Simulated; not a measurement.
# TaGe: a trial structure relaxed, part 3 of 3

Where does this trial cell of TaGe go when cell and atoms are let free?

DFT PBE, scalar-relativistic, plane waves, PAW.

**5. Relaxing again on a mesh for the new cell**

input.yaml

```yaml
crystal:
  lattice:
    - [3.084831702, 0.0, 0.0]
    - [-1.542415851, 2.6715426204, 0.0]
    - [0.0, 0.0, 8.2605868137]
  atoms:
    - { symbol: Ta, position: [0.0, 0.0, 0.0] }
    - { symbol: Ta, position: [0.0, 0.0, 0.5] }
    - { symbol: Ge, position: [0.3333333333, 0.6666666667, 0.25] }
    - { symbol: Ge, position: [0.6666666667, 0.3333333333, 0.75] }
basis:
  ecutwfc: 420
kpoints:
  mp_grid: { grid: [18, 18, 6] }
hamiltonian:
  xc: pbe
scf:
  occupations: { method: gaussian, width: 0.1 }
output:
  forces: true
  stress: true
  eigenvalues: true
  write_density: true
  write_potential: true
  elf: true
  volumetric_format: npy
relax:
  adjacent_minimum: "off"
  f_tol: 0.01
  max_steps: 80
  cell: { stress_tol: 0.05 }
```

Launch:

```bash
dft run input.yaml --threads 1 --pin off --max-ram 2560MiB --backend cpu --events-out ev --progress --plain --runs-dir out
```

Log:

```text
Warning: RAYON_NUM_THREADS=1 ignored (pool sized by the plan → 1); use --threads N
Engine: dft, x86_64-unknown-linux-gnu
Pseudopotentials: kind: paw
Pseudopotential: Ta, paw, valence charge 13, recommended cutoff 420 eV (normal), Ta.paw
Pseudopotential: Ge, paw, valence charge 14, recommended cutoff 420 eV (normal), Ge.paw
Functional definition: PBE
  parameter kappa = 0.804
  parameter beta = 0.06672455060314922
  exchange = pbe_x(kappa = kappa, mu = beta*pi^2/3)
  correlation = pbe_c(beta = beta)
Crystal: 4 atoms, lattice volume = 68.078 Å³
Basis set: ecut = 420 eV, 1335 PW (Γ), exchange–correlation on 48×48×120 points (8 copies of the dense FFT grid, shifted against one another)
Bands: 33, of which v1, the nominal top of the filled ones, is band 27 counted from 1 (26 counted from 0)
Symmetry: 24 space group operations
Space group: P63/mmc (ITA 194), of the structure as read, at distance tolerance 4.1e-5 Å
k-points: 148 of 1944
Non-local potential: Ta, projectors of the file, l = 0: 3, l = 1: 2, l = 2: 2, l = 3: 1
Non-local potential: Ge, projectors of the file, l = 0: 2, l = 1: 2, l = 2: 3, l = 3: 1
PAW form: soft (Blöchl's): semilocal exchange-correlation on the pseudo side does not see the compensation charge
PAW one-centre angular grid: Ta, 590 points (default); XC on 64 Gauss nodes
PAW one-centre angular grid: Ge, 590 points (default); XC on 64 Gauss nodes
Initial density: superposition of atomic densities (neutral atoms: chi_scale 0, normalization atom), corrected by the library's trained network
Initial wavefunctions: pseudopotential atomic-orbital guess
Functional: x = pbe(κ = 0.804, μ = 0.2195149727645171), c = pbe(β = 0.06672455060314922)
SCF iter   1: F=—  HF=-28454.983907 eV  |F-HF|=—  |Δ(HF+E_count)|=         —  Δρ=5.05e-3  dr2=7.66e-3  ethr=1.77e-3  ⟨swp⟩=5.6  Hψ=20685  notcnv=0  defer=8
preconditioner: auto → Kerker (q_TF=auto, 2.625 Å⁻¹)  [metal: Δε(μ)=0.027 eV  Ē_g=17.187 eV  σ=0.100 eV  W_gap=0.15  n_scr=24 (ndim 8)  ℏωp=27.7 eV  f_vac=0.000  D(μ)=2.15/eV (n_scr^D=12)]
SCF iter   2: F=—  HF=-28454.984355 eV  |F-HF|=—  |Δ(HF+E_count)|=   4.49e-4  Δρ=3.02e-3  dr2=2.99e-3  ethr=1.42e-5  ⟨swp⟩=1.0  Hψ=6071  notcnv=0  defer=9
SCF iter   3: F=—  HF=-28454.984555 eV  |F-HF|=—  |Δ(HF+E_count)|=   1.99e-4  Δρ=3.11e-4  dr2=4.47e-5  ethr=5.54e-6  ⟨swp⟩=2.0  Hψ=5524  notcnv=0  defer=9
SCF iter   4: F=—  HF=-28454.984548 eV  |F-HF|=—  |Δ(HF+E_count)|=   6.75e-6  Δρ=1.64e-4  dr2=1.20e-5  ethr=8.27e-8  ⟨swp⟩=2.0  Hψ=7018  notcnv=0  defer=9
SCF iter   5: F=—  HF=-28454.984546 eV  |F-HF|=—  |Δ(HF+E_count)|=   1.67e-6  Δρ=4.65e-5  dr2=1.14e-6  ethr=2.22e-8  ⟨swp⟩=2.0  Hψ=6987  notcnv=0  defer=9
SCF iter   6: F=-28454.984546 eV  HF=-28454.984546 eV  |F-HF|=1.77e-8  |Δ(HF+E_count)|=   1.50e-7  Δρ=8.44e-6  dr2=5.56e-8  ethr=1.85e-10  ⟨swp⟩=9.4  Hψ=32500  notcnv=0
SCF 1 converged in 6 iterations: F = -28454.984546 eV  dr2 = 5.56e-8
relax step   1: F+E_penalty+E_count = -28454.98454599 eV  Δ(F+E_penalty+E_count) = +0.000e0 eV  max|allowed force component| = 3.007e-17 eV/Å  Δτ_max = 0.0000 Å  P = +0.011 GPa  Ω = 68.078 Å³  (6 SCF iters, dr2 threshold 1.00e-7 eV, accepted)
Crystal: 4 atoms, lattice volume = 67.993 Å³
Initial density: handed on by an earlier stage of this run
Initial wavefunctions: those handed on with the density
iter 1 solved again at ethr=5.42e-7 eV; its pass at ethr=3.10e-3 eV (dr2=2.93e-4 eV) is discarded
SCF iter   1: F=—  HF=-28454.984730 eV  |F-HF|=—  |Δ(HF+E_count)|=         —  Δρ=4.63e-4  dr2=3.51e-4  ethr=5.42e-7  ⟨swp⟩=2.1  Hψ=21580  notcnv=0
preconditioner: auto → Kerker (q_TF=auto, 2.626 Å⁻¹)  [metal: Δε(μ)=0.017 eV  Ē_g=17.169 eV  σ=0.100 eV  W_gap=0.09  n_scr=24 (ndim 8)  ℏωp=27.8 eV  f_vac=0.000  D(μ)=2.11/eV (n_scr^D=12)]
SCF iter   2: F=—  HF=-28454.984676 eV  |F-HF|=—  |Δ(HF+E_count)|=   5.42e-5  Δρ=2.71e-4  dr2=1.27e-4  ethr=5.42e-7  ⟨swp⟩=1.4  Hψ=4938  notcnv=0
SCF iter   3: F=—  HF=-28454.984643 eV  |F-HF|=—  |Δ(HF+E_count)|=   3.33e-5  Δρ=5.67e-5  dr2=3.09e-6  ethr=2.36e-7  ⟨swp⟩=2.0  Hψ=5839  notcnv=0
SCF iter   4: F=—  HF=-28454.984650 eV  |F-HF|=—  |Δ(HF+E_count)|=   7.41e-6  Δρ=2.54e-5  dr2=4.98e-7  ethr=5.73e-9  ⟨swp⟩=2.0  Hψ=7617  notcnv=0
iter 5 did not close the SCF: its close was put off for the readings that it lacked (scf_convergence_deferred on its scf_iter line)
SCF iter   5: F=-28454.984650 eV  HF=-28454.984650 eV  |F-HF|=2.70e-8  |Δ(HF+E_count)|=   1.72e-7  Δρ=7.38e-6  dr2=4.60e-8  ethr=9.23e-10  ⟨swp⟩=2.0  Hψ=7692  notcnv=0
SCF iter   6: F=-28454.984650 eV  HF=-28454.984650 eV  |F-HF|=6.62e-10  |Δ(HF+E_count)|=   6.42e-9  Δρ=1.37e-6  dr2=1.58e-9  ethr=8.51e-11  ⟨swp⟩=6.0  Hψ=27359  notcnv=0
SCF 2 converged in 6 iterations: F = -28454.984650 eV  dr2 = 1.58e-9
relax step   2: F+E_penalty+E_count = -28454.98464993 eV  Δ(F+E_penalty+E_count) = -1.039e-4 eV  max|allowed force component| = 1.549e-16 eV/Å  Δτ_max = 0.0000 Å  P = +0.151 GPa  Ω = 67.993 Å³  energy of the carried Pulay correction = +3.272e-5 eV  (6 SCF iters, dr2 threshold 1.12e-7 eV, accepted)
Crystal: 4 atoms, lattice volume = 68.207 Å³
iter 1 solved again at ethr=1.85e-7 eV; its pass at ethr=3.10e-3 eV (dr2=1.00e-4 eV) is discarded
SCF iter   1: F=—  HF=-28454.984422 eV  |F-HF|=—  |Δ(HF+E_count)|=         —  Δρ=2.33e-4  dr2=1.07e-4  ethr=1.85e-7  ⟨swp⟩=2.0  Hψ=21552  notcnv=0
preconditioner: auto → Kerker (q_TF=auto, 2.624 Å⁻¹)  [metal: Δε(μ)=0.019 eV  Ē_g=17.166 eV  σ=0.100 eV  W_gap=0.11  n_scr=24 (ndim 8)  ℏωp=27.7 eV  f_vac=0.000  D(μ)=2.11/eV (n_scr^D=12)]
SCF iter   2: F=—  HF=-28454.984409 eV  |F-HF|=—  |Δ(HF+E_count)|=   1.38e-5  Δρ=1.32e-4  dr2=3.55e-5  ethr=1.85e-7  ⟨swp⟩=1.6  Hψ=4999  notcnv=0
SCF iter   3: F=—  HF=-28454.984409 eV  |F-HF|=—  |Δ(HF+E_count)|=   7.01e-7  Δρ=3.83e-5  dr2=1.40e-6  ethr=6.57e-8  ⟨swp⟩=2.2  Hψ=6384  notcnv=0
SCF iter   4: F=—  HF=-28454.984409 eV  |F-HF|=—  |Δ(HF+E_count)|=   7.81e-7  Δρ=1.29e-5  dr2=1.43e-7  ethr=2.60e-9  ⟨swp⟩=2.0  Hψ=7656  notcnv=0
iter 5 did not close the SCF: its close was put off for the readings that it lacked (scf_convergence_deferred on its scf_iter line)
SCF iter   5: F=-28454.984409 eV  HF=-28454.984409 eV  |F-HF|=5.64e-9  |Δ(HF+E_count)|=   2.48e-8  Δρ=3.16e-6  dr2=9.14e-9  ethr=2.65e-10  ⟨swp⟩=3.0  Hψ=8562  notcnv=0
SCF iter   6: F=-28454.984409 eV  HF=-28454.984409 eV  |F-HF|=2.33e-10  |Δ(HF+E_count)|=   2.15e-9  Δρ=6.50e-7  dr2=5.00e-10  ethr=1.69e-11  ⟨swp⟩=5.0  Hψ=25300  notcnv=0
SCF 3 converged in 6 iterations: F = -28454.984409 eV  dr2 = 5.00e-10
relax step   3: F+E_penalty+E_count = -28454.98440860 eV  Δ(F+E_penalty+E_count) = +2.413e-4 eV  max|allowed force component| = 1.803e-16 eV/Å  Δτ_max = 0.0000 Å  P = -0.393 GPa  Ω = 68.207 Å³  energy of the carried Pulay correction = -3.548e-5 eV  (6 SCF iters, dr2 threshold 7.83e-8 eV, rejected (line search))
Crystal: 4 atoms, lattice volume = 68.058 Å³
iter 1 solved again at ethr=3.69e-8 eV; its pass at ethr=3.10e-3 eV (dr2=1.99e-5 eV) is discarded
SCF iter   1: F=—  HF=-28454.984666 eV  |F-HF|=—  |Δ(HF+E_count)|=         —  Δρ=1.56e-4  dr2=2.31e-5  ethr=3.69e-8  ⟨swp⟩=2.7  Hψ=22290  notcnv=0
preconditioner: auto → Kerker (q_TF=auto, 2.625 Å⁻¹)  [metal: Δε(μ)=0.018 eV  Ē_g=17.166 eV  σ=0.100 eV  W_gap=0.10  n_scr=24 (ndim 8)  ℏωp=27.7 eV  f_vac=0.000  D(μ)=2.12/eV (n_scr^D=12)]
SCF iter   2: F=—  HF=-28454.984674 eV  |F-HF|=—  |Δ(HF+E_count)|=   8.09e-6  Δρ=9.07e-5  dr2=7.43e-6  ethr=3.69e-8  ⟨swp⟩=1.8  Hψ=5130  notcnv=0
SCF iter   3: F=—  HF=-28454.984670 eV  |F-HF|=—  |Δ(HF+E_count)|=   4.12e-6  Δρ=2.36e-5  dr2=3.82e-7  ethr=1.38e-8  ⟨swp⟩=3.0  Hψ=7825  notcnv=0
SCF iter   4: F=—  HF=-28454.984669 eV  |F-HF|=—  |Δ(HF+E_count)|=   2.53e-7  Δρ=8.36e-6  dr2=4.75e-8  ethr=7.07e-10  ⟨swp⟩=2.0  Hψ=7644  notcnv=0
SCF iter   5: F=—  HF=-28454.984669 eV  |F-HF|=—  |Δ(HF+E_count)|=   2.29e-9  Δρ=1.93e-6  dr2=2.85e-9  ethr=8.80e-11  ⟨swp⟩=2.4  Hψ=7153  notcnv=0
SCF iter   6: F=—  HF=-28454.984669 eV  |F-HF|=—  |Δ(HF+E_count)|=  8.51e-10  Δρ=3.56e-7  dr2=1.15e-10  ethr=5.28e-12  ⟨swp⟩=2.0  Hψ=7670  notcnv=0
SCF iter   7: F=-28454.984669 eV  HF=-28454.984669 eV  |F-HF|=1.09e-11  |Δ(HF+E_count)|=  3.27e-11  Δρ=8.14e-8  dr2=4.54e-12  ethr=1.00e-12  ⟨swp⟩=5.7  Hψ=19483  notcnv=0
SCF 4 converged in 7 iterations: F = -28454.984669 eV  dr2 = 4.54e-12
relax step   4: F+E_penalty+E_count = -28454.98466931 eV  Δ(F+E_penalty+E_count) = -1.938e-5 eV  max|allowed force component| = 7.401e-17 eV/Å  Δτ_max = 0.0000 Å  P = +0.003 GPa  Ω = 68.058 Å³  energy of the carried Pulay correction = +1.051e-5 eV  (7 SCF iters, accepted)
Initial wavefunctions: pseudopotential atomic-orbital guess (no wavefunctions were taken with the density)
iter 1 solved again at ethr=1.49e-8 eV; its pass at ethr=3.10e-3 eV (dr2=8.03e-6 eV) is discarded
SCF iter   1: F=—  HF=-28454.984650 eV  |F-HF|=—  |Δ(HF+E_count)|=         —  Δρ=2.93e-6  dr2=6.58e-10  ethr=1.49e-8  ⟨swp⟩=3.7  Hψ=32935  notcnv=0
preconditioner: auto → Kerker (q_TF=auto, 2.625 Å⁻¹)  [metal: Δε(μ)=0.018 eV  Ē_g=17.170 eV  σ=0.100 eV  W_gap=0.10  n_scr=24 (ndim 8)  ℏωp=27.7 eV  f_vac=0.000  D(μ)=2.12/eV (n_scr^D=12)]
SCF iter   2: F=—  HF=-28454.984660 eV  |F-HF|=—  |Δ(HF+E_count)|=   9.13e-6  Δρ=1.59e-6  dr2=1.88e-10  ethr=1.22e-12  ⟨swp⟩=3.0  Hψ=10228  notcnv=0
iter 3 did not close the SCF: its close was put off for the readings that it lacked (scf_convergence_deferred on its scf_iter line)
SCF iter   3: F=-28454.984660 eV  HF=-28454.984660 eV  |F-HF|=1.46e-11  |Δ(HF+E_count)|=  4.15e-10  Δρ=2.82e-7  dr2=6.06e-12  ethr=1.00e-12  ⟨swp⟩=1.4  Hψ=6160  notcnv=0
iter 4 did not close the SCF: its close was put off for the readings that it lacked (scf_convergence_deferred on its scf_iter line)
SCF iter   4: F=-28454.984660 eV  HF=-28454.984660 eV  |F-HF|=1.09e-11  |Δ(HF+E_count)|=  1.82e-11  Δρ=4.34e-8  dr2=7.20e-13  ethr=1.00e-12  ⟨swp⟩=1.0  Hψ=4884  notcnv=0
iter 5 did not close the SCF: its close was put off for the readings that it lacked (scf_convergence_deferred on its scf_iter line)
SCF iter   5: F=-28454.984660 eV  HF=-28454.984660 eV  |F-HF|=0.00e0  |Δ(HF+E_count)|=  1.09e-11  Δρ=2.23e-8  dr2=1.43e-13  ethr=1.00e-12  ⟨swp⟩=1.0  Hψ=4884  notcnv=0
iter 6 did not close the SCF: its close was put off for the readings that it lacked (scf_convergence_deferred on its scf_iter line)
SCF iter   6: F=-28454.984660 eV  HF=-28454.984660 eV  |F-HF|=0.00e0  |Δ(HF+E_count)|=  7.28e-12  Δρ=2.73e-9  dr2=6.08e-15  ethr=1.00e-12  ⟨swp⟩=1.0  Hψ=4884  notcnv=0
SCF iter   7: F=-28454.984660 eV  HF=-28454.984660 eV  |F-HF|=7.28e-12  |Δ(HF+E_count)|=    0.00e0  Δρ=6.21e-10  dr2=3.23e-16  ethr=1.00e-12  ⟨swp⟩=2.5  Hψ=13263  notcnv=0
SCF 5 converged in 7 iterations: F = -28454.984660 eV  dr2 = 3.23e-16
relax step   5: F+E_penalty+E_count = -28454.98465956 eV  Δ(F+E_penalty+E_count) = +9.753e-6 eV  max|allowed force component| = 7.401e-17 eV/Å  Δτ_max = 0.0000 Å  P = +0.003 GPa  Ω = 68.058 Å³  stress off target by 5.69e-3 GPa  SCF on the basis re-selected at this cell (its energy is not comparable with the rows above)  (7 SCF iters)
basis re-selected at this cell: Δ(F+E_penalty+E_count) = +9.753e-6 eV, ΔP = +0.000 GPa vs the last step (what re-selecting the basis moved, of the pressure what is left beyond the Pulay correction that the steps carried, after the strain that the cell walked since its last selection, with what the two solves' SCF thresholds leave and, on support functions, any second-order correction that the steps lacked; it is no measure of the basis error at this ecutwfc). This SCF's stress stands 5.69e-3 GPa from its target on what of the cell is left free (relax.cell.stress_tol is 5.00e-2 GPa) and its largest allowed force component is 7.40e-17 eV/Å (relax.f_tol is 1.00e-2 eV/Å): within both
SCF converged after 7 iterations
Free energy (F): -28454.984660 eV
Harris-Foulkes:  -28454.984660 eV  (|F-HF|=7.28e-12)
Internal energy: -28454.974067 eV  (E = F + TS)
E sigma→0 (E₀):  -28454.979363 eV
Entropy (-TS):   -0.010593 eV (-2.648 meV/atom)
Fermi energy:    16.601973 eV
--- Per-component energies (eV) ---
  E_band       = -355.711406
  E_kinetic    = 957.493133
  E_local      = -5176.202031  (includes V_loc(G=0)·N_el)
  E_nonlocal   = 865.761284
  E_hartree    = 2194.603513
  E_xc         = -589.925268
  E_vxc        = -539.945267  (∫ρ·V_xc dr)
  E_paw        = -20833.087957  (= ΣΔE_a)
  E_vpaw       = -852.026394  (= ΣTr[D̂ρ^β])
  E_aug_tail   = 0.000843  (compensation charges beyond the density's cutoff)
  E_ewald      = -5873.617584
  E_smearing   = -0.010593  (= −TS)
  E_closure    = 0.000000  (closes the sum)
  Σ components = -28454.984660   (vs F -28454.984660, Δ=0.00e0)
--- Forces (eV/Å), atoms counted from 1 ---
  atom   1  Ta     0.00000000    -0.00000000    -0.00000000
  atom   2  Ta    -0.00000000    -0.00000000     0.00000000
  atom   3  Ge    -0.00000000     0.00000000    -0.00000000
  atom   4  Ge     0.00000000    -0.00000000     0.00000000
  max |Σ_I F_I| component: 5.30e-31 eV/Å
--- Stress (GPa, compression-positive) ---
        0.005693       0.000000       0.000000
        0.000000       0.005693       0.000000
        0.000000       0.000000      -0.002373
  P = ⅓ Tr σ = 0.0030 GPa (0.030 kbar)
--- Band table (eV; the first three rows and the last of 148) ---
  k-point 0: bands = ["-51.3758", "-51.3754", "-18.0965", "-18.0638", "-17.5639", "-17.5639", "-17.5633", "-17.5633", "-7.9698", "-7.9698", "-7.9666", "-7.9666", "-7.8834", "-7.8785", "-7.8777", "-7.8777", "-7.8711", "-7.8711", "4.1390", "5.7124", "8.9558", "12.6462", "14.4363", "15.7955", "16.4440", "16.4440", "16.9048", "16.9048", "18.4591", "18.4591", "19.1682", "19.1682", "22.6243"]
  k-point 1: bands = ["-51.3757", "-51.3754", "-18.0943", "-18.0660", "-17.5639", "-17.5639", "-17.5633", "-17.5633", "-7.9696", "-7.9696", "-7.9668", "-7.9668", "-7.8831", "-7.8788", "-7.8772", "-7.8772", "-7.8715", "-7.8715", "4.2117", "5.5416", "9.2185", "12.3049", "14.6353", "15.7383", "16.4729", "16.4729", "16.8720", "16.8720", "18.4935", "18.4935", "19.0995", "19.0995", "22.8645"]
  k-point 2: bands = ["-51.3756", "-51.3755", "-18.0884", "-18.0720", "-17.5638", "-17.5638", "-17.5634", "-17.5634", "-7.9690", "-7.9690", "-7.9674", "-7.9674", "-7.8822", "-7.8797", "-7.8760", "-7.8760", "-7.8727", "-7.8727", "4.4241", "5.1610", "9.8680", "11.5599", "14.9936", "15.5745", "16.5535", "16.5535", "16.7838", "16.7838", "18.5937", "18.5937", "18.9350", "18.9350", "23.3719"]
  k-point 147: bands = ["-51.3323", "-51.3323", "-17.9738", "-17.9738", "-17.9735", "-17.9735", "-17.9702", "-17.9702", "-7.9371", "-7.9371", "-7.9335", "-7.9335", "-7.8998", "-7.8998", "-7.8935", "-7.8935", "-7.8342", "-7.8342", "9.1122", "9.1122", "12.3183", "12.3183", "12.5863", "12.5863", "13.5852", "13.5852", "15.6442", "15.6442", "19.0655", "19.0655", "19.3930", "19.3930", "20.0661"]
--- Relaxed structure (4 steps of the walk, 3 accepted, 1 SCFs on fresh bases) ---
  F+E_penalty+E_count = -28454.98465956 eV   max|allowed force component| = 7.401e-17 eV/Å   (the final SCF, on the basis selected at the relaxed cell)
  cell:  # Å, volume = 68.0579 Å³
    - [3.0817244568163105, -1.5520267080864952e-33, 5.153213679193441e-35]
    - [-1.5408622284081552, 2.668851667066725, 6.349021075025265e-35]
    - [1.379931648730792e-34, 2.759863297461584e-34, 8.274850799983092]
  atoms:
    - { symbol: Ta, position: [-1.3590964266626697e-34, -1.0663394827976676e-34, -2.2768248839131013e-38] }
    - { symbol: Ta, position: [-5.661869836155529e-35, 2.853584531430379e-35, 0.49999999999999994] }
    - { symbol: Ge, position: [0.3333333333333333, 0.6666666666666666, 0.24999999999999997] }
    - { symbol: Ge, position: [0.6666666666666665, 0.3333333333333333, 0.7499999999999999] }
```

Run time: 66 s. Hardware: 1 thread of AMD EPYC 7B13 (Zen 3), shared host; peak memory 0.57 GiB.

Step by step:

| step | energy from step 1 (eV/cell) | largest force component (eV/Å) | pressure (GPa) | volume (Å³) |
| --- | --- | --- | --- | --- |
| 1 | 0.0000 | 0.0000 | 0.01 | 68.08 |
| 2 | -0.0001 | 0.0000 | 0.15 | 67.99 |
| 3 | 0.0001 | 0.0000 | -0.39 | 68.21 |
| 4 | -0.0001 | 0.0000 | 0.00 | 68.06 |
| 5 | -0.0001 | 0.0000 | 0.00 | 68.06 |

Step 1 is the start. Step 5 repeats the geometry before it on a plane-wave basis chosen anew for that cell, so its energy need not be comparable with the rows above. Step 3 was tried and not accepted.

|  | before | after | change |
| --- | --- | --- | --- |
| a (Å) | 3.085 | 3.082 | -0.1 % |
| b (Å) | 3.085 | 3.082 | -0.1 % |
| c (Å) | 8.261 | 8.275 | +0.2 % |
| volume (Å³/atom) | 17.02 | 17.01 | 0.0 % |
| shortest distance (Å) | 2.727 | 2.729 | +0.1 % |
| space group (0.01 Å) | P6_3/mmc | P6_3/mmc | same |

The run keeps the 24 symmetry operations of the start, so it could not have lowered the symmetry.

Density in a lattice plane of the grid's cell (edges 3.08 and 8.27 Å, at 0.000 of the third edge), which holds Ta.

Ten even steps from '0' (0.19 e/Å³) to '9' (4.53 e/Å³):
```
98200028
31000001
00000000
00000000
00000000
00000000
00000000
31000001
98200028
69300039
98200028
31000001
00000000
00000000
00000000
00000000
00000000
31000001
98200028
69300039
```
Columns run along the first of these edges and rows up along the second, over one cell in 8 and 20 even steps from the bottom left corner. Atoms in the plane (fractional): Ta at (1.00, 1.00), Ta at (1.00, 0.50).

ELF in the same plane.

Ten even steps from '0' (0.00) to '9' (0.71):
```
79625269
75246425
22467642
45655565
56644466
45655565
22467642
75246425
79625269
07824287
79625269
75246425
22467642
45655565
56644466
45655565
22467642
75246425
79625269
07824287
```
Columns run along the first of these edges and rows up along the second, over one cell in 8 and 20 even steps from the bottom left corner. Atoms in the plane (fractional): Ta at (1.00, 1.00), Ta at (1.00, 0.50).

Both are smooth fields of the valence electrons: close to the nuclei they are not physical.

Outside the cores ELF peaks at 0.62 beside Ge, off the lines to its neighbours, 1.3 Å from Ge; 0.51 between the atoms, 1.7 Å from Ta.

**6. A further run, with the input changed**

input.yaml

```yaml
crystal:
  lattice:
    - [2.46537957, 0.0, 0.0]
    - [-1.23268978, 2.13508133, 0.0]
    - [0.0, 0.0, 6.61988064]
  atoms:
    - { symbol: Ta, position: [0.0, 0.0, 0.0] }
    - { symbol: Ta, position: [0.0, 0.0, 0.5] }
    - { symbol: Ge, position: [0.3333333333, 0.6666666667, 0.25] }
    - { symbol: Ge, position: [0.6666666667, 0.3333333333, 0.75] }
basis:
  ecutwfc: 420
kpoints:
  mp_grid: { grid: [18, 18, 6] }
hamiltonian:
  xc: pbe
scf:
  occupations: { method: gaussian, width: 0.1 }
  max_iter: 60
output:
  forces: true
  eigenvalues: true
  stress: true
```

Launch:

```bash
dft run input.yaml --threads 1 --pin off --max-ram 2560MiB --backend cpu --events-out ev --progress --plain --runs-dir out
```

Log, cut to the lines that bear on the results:

```text
Warning: RAYON_NUM_THREADS=1 ignored (pool sized by the plan → 1); use --threads N
[...]
Pseudopotentials: kind: paw
Pseudopotential: Ta, paw, valence charge 13, recommended cutoff 420 eV (normal), Ta.paw
Pseudopotential: Ge, paw, valence charge 14, recommended cutoff 420 eV (normal), Ge.paw
Functional definition: PBE
[...]
Crystal: 4 atoms, lattice volume = 34.846 Å³
[...]
--- Forces (eV/Å), atoms counted from 1 ---
  atom   1  Ta    -0.00000000    -0.00000000    -0.00000000
  atom   2  Ta     0.00000000    -0.00000000     0.00000000
  atom   3  Ge    -0.00000000    -0.00000000    -0.00000000
  atom   4  Ge     0.00000000     0.00000000     0.00000000
[...]
--- Stress (GPa, compression-positive) ---
      433.491192       0.000000      -0.000000
        0.000000     433.491192       0.000000
       -0.000000       0.000000     530.334912
  P = ⅓ Tr σ = 465.7724 GPa (4657.724 kbar)
--- Band table (eV; the first three rows and the last of 148) ---
[...]
```

Run time: 7.1 s. Hardware: 1 thread of AMD EPYC 7B13 (Zen 3), shared host; peak memory 0.44 GiB.

**7. Can this result be trusted?**

The program finished normally. It gives a pressure of 466 GPa, far from the sound run.

The structure is squeezed far below its natural size. The shortest distance in the input is 2.18 Å, between atoms 1 (Ta) and 3 (Ge).

What to do: use the intended lattice or bond lengths.

```tsv
run	ending	energy change	pressure (GPa)	gap (eV)	force (eV/Å)	cycles	time
step 5	converged	0	0.0	0.00	0.00	-	66 s
altered	converged	+6.85 eV/atom	465.8	0.00	0.00	7	7.1 s
```

Changing the structure moves the energy by +6.85 eV/atom, and the pressure goes from 0.0 to 465.8 GPa.

**8. Results**

The summary covers parts 1 to 3. Changes of volume or cell count from the first structure of part 1.

```
                              quantity                                                                       value
symmetry at the end (tolerance 0.05 Å)                                              space group P6_3/mmc (No. 194)
                     conventional cell  a = 3.082 Å, b = 3.082 Å, c = 8.275 Å, α = 90.00°, β = 90.00°, γ = 120.00°
                                volume                                                               17.01 Å³/atom
              energy over the elements                                                               -0.13 eV/atom
                       gap on the mesh                                                                none (metal)
```

The space group P6_3/mmc (No. 194) is kept, and the volume per atom grows by 2.5 % from the first guess. It lies below the elements, which doesn't yet make it stable: competing phases were not computed in this session. No finished test with a distortion of lower symmetry is shown, so the end may be a saddle point. The runs treat Ta without spin-orbit coupling.
